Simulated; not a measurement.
# CH₅BO₂Se, SMILES OCOB[SeH]: energies of removing a hydrogen

Run with the DFT code, driven from Python.

`run_bde.py`:
```python
import logging
import sys

import dft as az

logging.basicConfig(stream=sys.stdout, format="%(name)s: %(message)s")
logger = logging.getLogger("dft_job")
logger.setLevel(logging.INFO)


def single_point(molecule, charge=0, unpaired=0):
    calc = molecule.calculation().basis(gaussian="6-31G*").functional("r2scan0")
    if charge:
        calc = calc.charge(charge)
    if unpaired:
        calc = calc.spin("collinear", total=unpaired)
    report = calc.run(threads=1, pin="off").report
    if report["published_state_doubts"]:
        print("  doubts:", report["published_state_doubts"])
    return report["free_energy_ev"]

GEOMETRY = """
O    -2.17800    0.59250   -0.12230
C    -1.01810   -0.06430   -0.09780
O    -0.05080    0.70720   -0.74960
B     1.32500   -0.02990   -0.70260
Se    2.54630    0.23300    0.79980
H    -2.10560    1.45330    0.43970
H    -0.72370   -0.26810    0.97310
H    -1.13110   -1.01330   -0.63300
H     1.53160   -0.76260   -1.53610
H     1.88740   -0.89890    1.63170
"""

def without(molecule, index):
    rest = az.Crystal.molecule()
    for i, site in enumerate(molecule.cartesian_sites):
        if i != index:
            rest = rest.atom(site.symbol, site.position_ang)
    return rest


def main() -> None:
    mol = az.Crystal.molecule()
    for line in GEOMETRY.strip().splitlines():
        symbol, *xyz = line.split()
        mol = mol.atom(symbol, [float(v) for v in xyz])

    whole = single_point(mol, 0)
    hydrogen = single_point(az.Crystal.molecule().atom("H", (0, 0, 0)), 0, 1)
    logger.info(f"E(molecule) = {whole:.5f} eV, E(H) = {hydrogen:.5f} eV")
    for index in [5, 7, 8]:
        radical = single_point(without(mol, index), 0, 1)
        logger.info(f"H{index}: homolysis {96.485332 * (radical + hydrogen - whole):.1f} kJ/mol")
        anion = single_point(without(mol, index), -1)
        logger.info(f"H{index}: loss of a proton {96.485332 * (anion - whole):.1f} kJ/mol")


if __name__ == "__main__":
    main()
```

```console
$ python run_bde.py
dft_job: E(molecule) = -71225.02448 eV, E(H) = -13.55743 eV
dft_job: H5: homolysis 410.9 kJ/mol
dft_job: H5: loss of a proton 1611.9 kJ/mol
dft_job: H7: homolysis 420.6 kJ/mol
dft_job: H7: loss of a proton 1777.6 kJ/mol
dft_job: H8: homolysis 425.2 kJ/mol
dft_job: H8: loss of a proton 1761.9 kJ/mol
```

Caveats:
- Total energies depend on the basis set; only differences at equal settings carry meaning.
- The geometry is a force-field or estimated start, not a minimum of this method, and the basis set is short of its limit. All parts are taken at fixed geometry, without zero-point energy.
- The spin-orbit lowering of heavy atoms is left out.
- Anions want diffuse functions, which this basis lacks.
- Timing: 3.1 min on 1 thread of Arm Neoverse N1 (shared host), peak memory 0.44 GiB.
